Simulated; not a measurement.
# Sn3P2: a trial structure relaxed, part 2 of 2

Aim: relax Sn3P2 from this start, Mg3P2 type (Pn-3m, No. 224), and see where it ends.

DFT PBE, scalar-relativistic, plane waves, PAW. Earlier steps stand in the parts before.

## 4. Relaxing cell and atoms

input.yaml reads:

```yaml
crystal:
  lattice:
    - [6.6197431898, 0.0, 0.0]
    - [0.0, 6.6197431898, 0.0]
    - [0.0, 0.0, 6.6197431898]
  atoms:
    - { symbol: Sn, position: [0.0, 0.5, 0.5] }
    - { symbol: Sn, position: [0.0, 0.5, 0.0] }
    - { symbol: Sn, position: [0.5, 0.0, 0.5] }
    - { symbol: Sn, position: [0.0, 0.0, 0.5] }
    - { symbol: Sn, position: [0.5, 0.0, 0.0] }
    - { symbol: Sn, position: [0.5, 0.5, 0.0] }
    - { symbol: P, position: [0.25, 0.25, 0.25] }
    - { symbol: P, position: [0.25, 0.75, 0.75] }
    - { symbol: P, position: [0.75, 0.75, 0.25] }
    - { symbol: P, position: [0.75, 0.25, 0.75] }
basis:
  ecutwfc: 420
kpoints:
  mp_grid: { grid: [6, 6, 6] }
hamiltonian:
  xc: pbe
scf:
  occupations: { method: gaussian, width: 0.1 }
output:
  forces: true
  stress: true
  eigenvalues: true
  write_density: true
  write_potential: true
  elf: true
  volumetric_format: npy
relax:
  adjacent_minimum: "off"
  f_tol: 0.01
  max_steps: 80
  cell: { stress_tol: 0.05 }
```

Command:

```bash
$ dft run input.yaml --threads 1 --pin off --max-ram 2560MiB --backend cpu --events-out ev --progress --plain --runs-dir out
```

What it wrote:

```text
Warning: RAYON_NUM_THREADS=1 ignored (pool sized by the plan → 1); use --threads N
Engine: dft, x86_64-unknown-linux-gnu
Pseudopotentials: kind: paw
Pseudopotential: Sn, paw, valence charge 14, recommended cutoff 420 eV (normal), Sn.paw
Pseudopotential: P, paw, valence charge 5, recommended cutoff 420 eV (normal), P.paw
Functional definition: PBE
  parameter kappa = 0.804
  parameter beta = 0.06672455060314922
  exchange = pbe_x(kappa = kappa, mu = beta*pi^2/3)
  correlation = pbe_c(beta = beta)
Crystal: 10 atoms, lattice volume = 290.084 Å³
Basis set: ecut = 420 eV, 5695 PW (Γ), exchange–correlation on 90×90×90 points (8 copies of the dense FFT grid, shifted against one another)
Bands: 63, of which v1, the nominal top of the filled ones, is band 52 counted from 1 (51 counted from 0)
Symmetry: 48 space group operations
Space group: Pn-3m (ITA 224), of the structure as read, at distance tolerance 6.6e-5 Å
k-points: 20 of 216
Non-local potential: Sn, projectors of the file, l = 0: 2, l = 1: 2, l = 2: 2, l = 3: 2
Non-local potential: P, projectors of the file, l = 0: 2, l = 1: 2, l = 2: 2
PAW form: soft (Blöchl's): semilocal exchange-correlation on the pseudo side does not see the compensation charge
PAW one-centre angular grid: Sn, 590 points (default); XC on 64 Gauss nodes
PAW one-centre angular grid: P, 110 points (default); XC on 64 Gauss nodes
Initial density: superposition of atomic densities (neutral atoms: chi_scale 0, normalization atom), corrected by the library's trained network
Initial wavefunctions: pseudopotential atomic-orbital guess
Functional: x = pbe(κ = 0.804, μ = 0.2195149727645171), c = pbe(β = 0.06672455060314922)
SCF iter   1: F=—  HF=-39165.494439 eV  |F-HF|=—  |Δ(HF+E_count)|=         —  Δρ=1.95e-3  dr2=1.77e-2  ethr=1.77e-3  ⟨swp⟩=7.8  Hψ=5279  notcnv=0  defer=1
preconditioner: auto → LDOS  [metal: Δε(μ)=0.045 eV  Ē_g=16.573 eV  σ=0.100 eV  W_gap=0.24  n_scr=56 (ndim 8)  ℏωp=22.2 eV  f_vac=0.067  D(μ)=3.52/eV (n_scr^D=18)  β→1.0]
SCF iter   2: F=—  HF=-39165.493305 eV  |F-HF|=—  |Δ(HF+E_count)|=   1.13e-3  Δρ=1.22e-3  dr2=3.88e-3  ethr=1.70e-5  ⟨swp⟩=2.9  Hψ=2588  notcnv=0  defer=10
SCF iter   3: F=—  HF=-39165.491422 eV  |F-HF|=—  |Δ(HF+E_count)|=   1.88e-3  Δρ=2.13e-4  dr2=1.27e-4  ethr=3.73e-6  ⟨swp⟩=2.0  Hψ=2219  notcnv=0  defer=10
SCF iter   4: F=—  HF=-39165.491470 eV  |F-HF|=—  |Δ(HF+E_count)|=   4.77e-5  Δρ=5.96e-5  dr2=1.18e-5  ethr=1.22e-7  ⟨swp⟩=2.1  Hψ=2223  notcnv=0  defer=10
SCF iter   5: F=—  HF=-39165.491462 eV  |F-HF|=—  |Δ(HF+E_count)|=   7.97e-6  Δρ=1.24e-5  dr2=6.18e-7  ethr=1.14e-8  ⟨swp⟩=2.3  Hψ=2228  notcnv=0  defer=10
SCF iter   6: F=-39165.491462 eV  HF=-39165.491462 eV  |F-HF|=3.55e-8  |Δ(HF+E_count)|=   5.09e-7  Δρ=4.43e-6  dr2=5.55e-8  ethr=9.62e-11  ⟨swp⟩=18.2  Hψ=10205  notcnv=0
SCF 1 converged in 6 iterations: F = -39165.491462 eV  dr2 = 5.55e-8
relax step   1: F+E_penalty+E_count = -39165.49146237 eV  Δ(F+E_penalty+E_count) = +0.000e0 eV  max|allowed force component| = 3.990e-18 eV/Å  Δτ_max = 0.0000 Å  P = -0.110 GPa  Ω = 290.084 Å³  (6 SCF iters, dr2 threshold 1.00e-7 eV, accepted)
Crystal: 10 atoms, lattice volume = 288.987 Å³
Initial density: handed on by an earlier stage of this run
Initial wavefunctions: those handed on with the density
iter 1 solved again at ethr=3.23e-8 eV; its pass at ethr=3.10e-3 eV (dr2=3.36e-5 eV) is discarded
SCF iter   1: F=—  HF=-39165.491879 eV  |F-HF|=—  |Δ(HF+E_count)|=         —  Δρ=7.54e-5  dr2=3.36e-5  ethr=3.23e-8  ⟨swp⟩=4.1  Hψ=6657  notcnv=0
preconditioner: auto → LDOS  [metal: Δε(μ)=0.035 eV  Ē_g=16.592 eV  σ=0.100 eV  W_gap=0.20  n_scr=56 (ndim 8)  ℏωp=22.3 eV  f_vac=0.068  D(μ)=3.63/eV (n_scr^D=18)  β→1.0]
SCF iter   2: F=—  HF=-39165.491881 eV  |F-HF|=—  |Δ(HF+E_count)|=   1.51e-6  Δρ=2.38e-5  dr2=1.76e-6  ethr=3.23e-8  ⟨swp⟩=2.0  Hψ=1703  notcnv=0
SCF iter   3: F=—  HF=-39165.491844 eV  |F-HF|=—  |Δ(HF+E_count)|=   3.65e-5  Δρ=4.91e-6  dr2=1.64e-7  ethr=1.70e-9  ⟨swp⟩=2.1  Hψ=1705  notcnv=0
SCF iter   4: F=-39165.491844 eV  HF=-39165.491844 eV  |F-HF|=8.41e-9  |Δ(HF+E_count)|=   1.71e-8  Δρ=2.03e-6  dr2=1.93e-8  ethr=2.90e-11  ⟨swp⟩=13.5  Hψ=9220  notcnv=0
SCF 2 converged in 4 iterations: F = -39165.491844 eV  dr2 = 1.93e-8
relax step   2: F+E_penalty+E_count = -39165.49184431 eV  Δ(F+E_penalty+E_count) = -3.819e-4 eV  max|allowed force component| = 1.000e-17 eV/Å  Δτ_max = 0.0000 Å  P = +0.056 GPa  Ω = 288.987 Å³  energy of the carried Pulay correction = +1.955e-4 eV  (4 SCF iters, dr2 threshold 3.01e-8 eV, accepted)
Crystal: 10 atoms, lattice volume = 289.356 Å³
iter 1 solved again at ethr=3.45e-9 eV; its pass at ethr=3.10e-3 eV (dr2=3.59e-6 eV) is discarded
SCF iter   1: F=—  HF=-39165.491843 eV  |F-HF|=—  |Δ(HF+E_count)|=         —  Δρ=2.34e-5  dr2=3.32e-6  ethr=3.45e-9  ⟨swp⟩=4.0  Hψ=6620  notcnv=0
preconditioner: auto → LDOS  [metal: Δε(μ)=0.032 eV  Ē_g=16.589 eV  σ=0.100 eV  W_gap=0.18  n_scr=56 (ndim 8)  ℏωp=22.3 eV  f_vac=0.068  D(μ)=3.63/eV (n_scr^D=18)  β→1.0]
SCF iter   2: F=—  HF=-39165.491843 eV  |F-HF|=—  |Δ(HF+E_count)|=   7.89e-8  Δρ=7.81e-6  dr2=1.98e-7  ethr=3.19e-9  ⟨swp⟩=2.0  Hψ=1703  notcnv=0
SCF iter   3: F=—  HF=-39165.491843 eV  |F-HF|=—  |Δ(HF+E_count)|=   5.84e-9  Δρ=2.16e-6  dr2=2.21e-8  ethr=1.90e-10  ⟨swp⟩=3.1  Hψ=2622  notcnv=0
SCF iter   4: F=-39165.491843 eV  HF=-39165.491843 eV  |F-HF|=1.60e-9  |Δ(HF+E_count)|=   3.30e-9  Δρ=7.85e-7  dr2=2.83e-9  ethr=7.50e-12  ⟨swp⟩=10.8  Hψ=8115  notcnv=0
SCF 3 converged in 4 iterations: F = -39165.491843 eV  dr2 = 2.83e-9
relax step   3: F+E_penalty+E_count = -39165.49184252 eV  Δ(F+E_penalty+E_count) = +1.788e-6 eV  max|allowed force component| = 1.703e-17 eV/Å  Δτ_max = 0.0000 Å  P = -0.000 GPa  Ω = 289.356 Å³  energy of the carried Pulay correction = +1.297e-4 eV  (4 SCF iters, dr2 threshold 7.80e-9 eV, accepted)
Initial wavefunctions: pseudopotential atomic-orbital guess (no wavefunctions were taken with the density)
iter 1 solved again at ethr=5.92e-7 eV; its pass at ethr=3.10e-3 eV (dr2=6.16e-4 eV) is discarded
SCF iter   1: F=—  HF=-39165.491747 eV  |F-HF|=—  |Δ(HF+E_count)|=         —  Δρ=3.70e-6  dr2=2.55e-8  ethr=5.92e-7  ⟨swp⟩=3.9  Hψ=8259  notcnv=0
eigensolver tolerance schedule: the retry pair's looser diagonalisation over-reported the residual by 24115.68 of it (diagonalisation noise at an unbounded share of the residual, at the tolerance the schedule requests for it); recorded, not acted on — ethr = c·dr2/N_el stays at c = 1.0e-1
SCF iter   2: F=—  HF=-39165.491725 eV  |F-HF|=—  |Δ(HF+E_count)|=   2.23e-5  Δρ=5.25e-6  dr2=4.54e-8  ethr=2.46e-11  ⟨swp⟩=4.6  Hψ=3880  notcnv=0
SCF iter   3: F=—  HF=-39165.491725 eV  |F-HF|=—  |Δ(HF+E_count)|=   3.00e-8  Δρ=1.88e-6  dr2=5.96e-9  ethr=2.46e-11  ⟨swp⟩=2.0  Hψ=2291  notcnv=0
SCF iter   4: F=—  HF=-39165.491725 eV  |F-HF|=—  |Δ(HF+E_count)|=   3.00e-9  Δρ=8.60e-7  dr2=1.06e-9  ethr=5.74e-12  ⟨swp⟩=3.0  Hψ=2349  notcnv=0
SCF iter   5: F=-39165.491725 eV  HF=-39165.491725 eV  |F-HF|=3.64e-11  |Δ(HF+E_count)|=  7.49e-10  Δρ=1.66e-7  dr2=3.65e-11  ethr=1.00e-12  ⟨swp⟩=9.5  Hψ=8120  notcnv=0
SCF 4 converged in 5 iterations: F = -39165.491725 eV  dr2 = 3.65e-11
relax step   4: F+E_penalty+E_count = -39165.49172463 eV  Δ(F+E_penalty+E_count) = +1.179e-4 eV  max|allowed force component| = 1.662e-17 eV/Å  Δτ_max = 0.0000 Å  P = -0.000 GPa  Ω = 289.356 Å³  stress off target by 3.75e-4 GPa  SCF on the basis re-selected at this cell (its energy is not comparable with the rows above)  (5 SCF iters)
basis re-selected at this cell: Δ(F+E_penalty+E_count) = +1.179e-4 eV, ΔP = -0.000 GPa vs the last step (what re-selecting the basis moved, of the pressure what is left beyond the Pulay correction that the steps carried, after the strain that the cell walked since its last selection, with what the two solves' SCF thresholds leave and, on support functions, any second-order correction that the steps lacked; it is no measure of the basis error at this ecutwfc). This SCF's stress stands 3.75e-4 GPa from its target on what of the cell is left free (relax.cell.stress_tol is 5.00e-2 GPa) and its largest allowed force component is 1.66e-17 eV/Å (relax.f_tol is 1.00e-2 eV/Å): within both
SCF converged after 5 iterations
Free energy (F): -39165.491725 eV
Harris-Foulkes:  -39165.491725 eV  (|F-HF|=3.64e-11)
Internal energy: -39165.473570 eV  (E = F + TS)
E sigma→0 (E₀):  -39165.482647 eV
Entropy (-TS):   -0.018155 eV (-1.815 meV/atom)
Fermi energy:    7.294691 eV
--- Per-component energies (eV) ---
  E_band       = -756.706872
  E_kinetic    = 1385.395555
  E_local      = -7356.485936  (includes V_loc(G=0)·N_el)
  E_nonlocal   = -59.989258
  E_hartree    = 4116.384741
  E_xc         = -2537.820564
  E_vxc        = -813.357163  (∫ρ·V_xc dr)
  E_paw        = -27084.932219  (= ΣΔE_a)
  E_vpaw       = -2145.040032  (= ΣTr[D̂ρ^β])
  E_aug_tail   = 0.000013  (compensation charges beyond the density's cutoff)
  E_ewald      = -7628.025902
  E_smearing   = -0.018155  (= −TS)
  E_closure    = -0.000000  (closes the sum)
  Σ components = -39165.491725   (vs F -39165.491725, Δ=0.00e0)
--- Forces (eV/Å), atoms counted from 1 ---
  atom   1  Sn     0.00000000    -0.00000000     0.00000000
  atom   2  Sn    -0.00000000    -0.00000000     0.00000000
  atom   3  Sn     0.00000000     0.00000000    -0.00000000
  atom   4  Sn    -0.00000000     0.00000000    -0.00000000
  atom   5  Sn    -0.00000000     0.00000000     0.00000000
  atom   6  Sn     0.00000000    -0.00000000     0.00000000
  atom   7  P      0.00000000    -0.00000000     0.00000000
  atom   8  P      0.00000000     0.00000000     0.00000000
  atom   9  P      0.00000000     0.00000000     0.00000000
  atom  10  P      0.00000000     0.00000000     0.00000000
  max |Σ_I F_I| component: 2.89e-18 eV/Å
--- Stress (GPa, compression-positive) ---
       -0.000375       0.000000      -0.000000
        0.000000      -0.000375       0.000000
       -0.000000       0.000000      -0.000375
  P = ⅓ Tr σ = -0.0004 GPa (-0.004 kbar)
--- Band table (eV; the first three rows and the last of 20) ---
  k-point 0: bands = ["-14.4075", "-14.3820", "-14.3820", "-14.3330", "-14.3330", "-14.3330", "-14.3256", "-14.3256", "-14.3214", "-14.3214", "-14.3214", "-14.3026", "-14.2706", "-14.2706", "-14.2706", "-14.2626", "-14.2626", "-14.2626", "-14.2346", "-14.2346", "-14.2346", "-14.2321", "-14.2321", "-14.2321", "-14.2237", "-14.2064", "-14.2064", "-14.1749", "-14.1749", "-14.1492", "-4.7523", "-2.8429", "-2.8429", "-2.8429", "-1.3811", "-1.3811", "1.6552", "1.6552", "1.7244", "2.6095", "2.6245", "2.6245", "2.6245", "4.1110", "4.1110", "4.1110", "5.7760", "5.7760", "5.7760", "5.8888", "5.8888", "5.8888", "7.6799", "7.9779", "7.9779", "7.9779", "9.7556", "9.7556", "10.7077", "11.4174", "11.4174", "11.4174", "11.8170"]
  k-point 1: bands = ["-14.4026", "-14.3822", "-14.3729", "-14.3322", "-14.3296", "-14.3296", "-14.3262", "-14.3222", "-14.3194", "-14.3182", "-14.3182", "-14.3003", "-14.2716", "-14.2716", "-14.2701", "-14.2631", "-14.2631", "-14.2631", "-14.2372", "-14.2372", "-14.2346", "-14.2346", "-14.2345", "-14.2323", "-14.2255", "-14.2119", "-14.2067", "-14.1837", "-14.1747", "-14.1549", "-4.6779", "-3.1301", "-2.8376", "-2.8376", "-1.2865", "-1.0362", "0.9702", "1.5661", "1.7381", "2.2797", "2.6216", "2.6216", "3.4917", "3.9833", "3.9833", "4.4975", "5.5961", "5.5961", "5.8864", "5.9574", "6.2463", "6.2463", "7.0204", "8.2593", "8.2593", "8.7664", "9.1835", "9.5705", "10.6949", "10.6949", "10.7699", "11.1663", "11.4494"]
  k-point 2: bands = ["-14.3931", "-14.3833", "-14.3520", "-14.3303", "-14.3283", "-14.3242", "-14.3219", "-14.3219", "-14.3108", "-14.3108", "-14.2989", "-14.2904", "-14.2746", "-14.2746", "-14.2686", "-14.2653", "-14.2653", "-14.2645", "-14.2422", "-14.2422", "-14.2399", "-14.2399", "-14.2376", "-14.2338", "-14.2327", "-14.2320", "-14.2071", "-14.2001", "-14.1737", "-14.1651", "-4.4575", "-3.6361", "-2.8269", "-2.8269", "-1.0021", "-0.3559", "0.1380", "1.1217", "1.7769", "1.9490", "2.6030", "2.6030", "3.8418", "3.8418", "4.8572", "5.1025", "5.2583", "5.2583", "5.9387", "6.2235", "6.6476", "7.0871", "7.0871", "7.8830", "8.8157", "8.8157", "8.8663", "9.6257", "9.6257", "9.7261", "10.0834", "10.9203", "10.9203"]
  k-point 19: bands = ["-14.2977", "-14.2871", "-14.2871", "-14.2871", "-14.2849", "-14.2849", "-14.2840", "-14.2840", "-14.2840", "-14.2802", "-14.2802", "-14.2802", "-14.2767", "-14.2767", "-14.2759", "-14.2717", "-14.2717", "-14.2717", "-14.2693", "-14.2693", "-14.2693", "-14.2665", "-14.2665", "-14.2665", "-14.2600", "-14.2600", "-14.2600", "-14.2593", "-14.2593", "-14.2593", "-3.6153", "-3.6153", "-3.6153", "-2.8404", "-1.0807", "-1.0807", "-1.0807", "2.1445", "2.1445", "2.1445", "3.1843", "4.0834", "4.0834", "4.0834", "4.3268", "4.3268", "5.6181", "5.6181", "5.6181", "7.0679", "7.0679", "7.0679", "7.8552", "7.8552", "8.5603", "8.5603", "8.5603", "9.3238", "9.3238", "9.3238", "9.3587", "10.8543", "10.8543"]
--- Relaxed structure (3 steps of the walk, 3 accepted, 1 SCFs on fresh bases) ---
  F+E_penalty+E_count = -39165.49172463 eV   max|allowed force component| = 1.662e-17 eV/Å   (the final SCF, on the basis selected at the relaxed cell)
  cell:  # Å, volume = 289.3557 Å³
    - [6.614200585437045, 1.2839532962581572e-34, -9.62964972193618e-35]
    - [4.0123540508067405e-35, 6.614200585437045, 0.0]
    - [-9.62964972193618e-35, 0.0, 6.614200585437045]
  atoms:
    - { symbol: Sn, position: [-1.884273346836935e-35, 0.4999999999999999, 0.4999999999999999] }
    - { symbol: Sn, position: [5.53083853313616e-37, 0.4999999999999999, -4.881059711631926e-35] }
    - { symbol: Sn, position: [0.4999999999999999, -2.3072309647990253e-35, 0.4999999999999999] }
    - { symbol: Sn, position: [2.3714417272213952e-36, 1.0946135576367761e-35, 0.4999999999999999] }
    - { symbol: Sn, position: [0.4999999999999999, 9.733896993762575e-36, 4.91913157961687e-35] }
    - { symbol: Sn, position: [0.4999999999999999, 0.4999999999999999, -1.5332923947170277e-36] }
    - { symbol: P, position: [0.24999999999999994, 0.24999999999999994, 0.24999999999999994] }
    - { symbol: P, position: [0.24999999999999994, 0.7499999999999998, 0.7499999999999998] }
    - { symbol: P, position: [0.7499999999999998, 0.7499999999999998, 0.24999999999999994] }
    - { symbol: P, position: [0.7499999999999998, 0.24999999999999994, 0.7499999999999998] }
```

It took 63 s on 1 thread of Intel Xeon 6975P-C (Granite Rapids), shared host; peak memory 0.66 GiB.

Relaxation path:

| step | energy from step 1 (eV/cell) | largest force component (eV/Å) | pressure (GPa) | volume (Å³) |
| --- | --- | --- | --- | --- |
| 1 | 0.0000 | 0.0000 | -0.11 | 290.08 |
| 2 | -0.0004 | 0.0000 | 0.06 | 288.99 |
| 3 | -0.0004 | 0.0000 | 0.00 | 289.36 |
| 4 | -0.0003 | 0.0000 | 0.00 | 289.36 |

Step 1 is the start. Step 4 repeats the geometry before it on a plane-wave basis chosen anew for that cell, so its energy need not be comparable with the rows above.

|  | before | after | change |
| --- | --- | --- | --- |
| a (Å) | 6.620 | 6.614 | -0.1 % |
| b (Å) | 6.620 | 6.614 | -0.1 % |
| c (Å) | 6.620 | 6.614 | -0.1 % |
| volume (Å³/atom) | 29.01 | 28.94 | -0.3 % |
| shortest distance (Å) | 2.866 | 2.864 | -0.1 % |
| space group (0.01 Å) | Pn-3m | Pn-3m | same |

Forces and stress were held to the start's 48 operations: a distortion of lower symmetry was not tested.

Density in a lattice plane of the grid's cell (edges 6.61 and 6.61 Å, at 0.000 of the third edge), which holds Sn.

Ten even steps from ' ' (0.01 e/Å³) to '@' (16.55 e/Å³):
```
                    ..==++==..                  
                      ......                    
                                                
                                                
                                                
                                                
                                                
....                  ......                  ..
++==..              ..==++==..              ..==
@@**::              ::**@@**::              ::**
++==..              ..==++==..              ..==
....                  ......                  ..
                                                
                                                
                                                
                                                
                                                
                      ......                    
                    ..==++==..                  
                    ::**@@**::                  
```
Columns run along the first of these edges and rows up along the second, over one cell in 24 and 20 even steps from the bottom left corner. Atoms in the plane (fractional): Sn at (0.50, 0.50), Sn at (0.00, 0.50), Sn at (0.50, 0.00).

ELF in the same plane.

Values, 12 rows by 12 columns:
```
0.01 0.03 0.09 0.21 0.33 0.30 0.12 0.30 0.33 0.21 0.09 0.03
0.04 0.09 0.21 0.24 0.29 0.33 0.33 0.33 0.29 0.24 0.21 0.09
0.22 0.21 0.24 0.24 0.21 0.25 0.29 0.25 0.21 0.24 0.24 0.21
0.33 0.33 0.29 0.21 0.26 0.32 0.33 0.32 0.26 0.21 0.29 0.33
0.12 0.30 0.33 0.25 0.32 0.30 0.12 0.30 0.32 0.25 0.33 0.30
0.00 0.12 0.33 0.29 0.33 0.12 0.00 0.12 0.33 0.29 0.33 0.12
0.12 0.30 0.33 0.25 0.32 0.30 0.12 0.30 0.32 0.25 0.33 0.30
0.33 0.33 0.29 0.21 0.26 0.32 0.33 0.32 0.26 0.21 0.29 0.33
0.22 0.21 0.24 0.24 0.21 0.25 0.29 0.25 0.21 0.24 0.24 0.21
0.04 0.09 0.21 0.24 0.29 0.33 0.33 0.33 0.29 0.24 0.21 0.09
0.01 0.03 0.09 0.21 0.33 0.30 0.12 0.30 0.33 0.21 0.09 0.03
0.00 0.01 0.04 0.22 0.33 0.12 0.00 0.12 0.33 0.22 0.04 0.01
```
Columns run along the first of these edges and rows up along the second, over one cell in 12 and 12 even steps from the bottom left corner. Atoms in the plane (fractional): Sn at (0.50, 0.50), Sn at (0.00, 0.50), Sn at (0.50, 0.00).

Both are smooth fields of the valence electrons: close to the nuclei they are not physical.

Outside the cores ELF peaks at 0.90 beside P, off the lines to its neighbours, 0.8 Å from P.

## 5. Results

The summary covers parts 1 to 2. Changes of volume or cell count from the first structure of part 1.

Formation energies count from the elements, computed with the same settings in runs not shown here.

```
                          quantity                                                                      value
                              cell  a = 6.614 Å, b = 6.614 Å, c = 6.614 Å, α = 90.00°, β = 90.00°, γ = 90.00°
                       space group                                                            Pn-3m (No. 224)
                            volume                                                              28.94 Å³/atom
                   gap on the mesh                                                               none (metal)
formation energy from the elements                                                             +0.249 eV/atom
```

**Reading.** The space group stayed Pn-3m, and from the first guess the volume went from 25.61 to 28.94 Å³/atom. The formation energy of +0.25 eV/atom is positive, so the elements lie lower than this structure; another structure of the compound can lie lower.
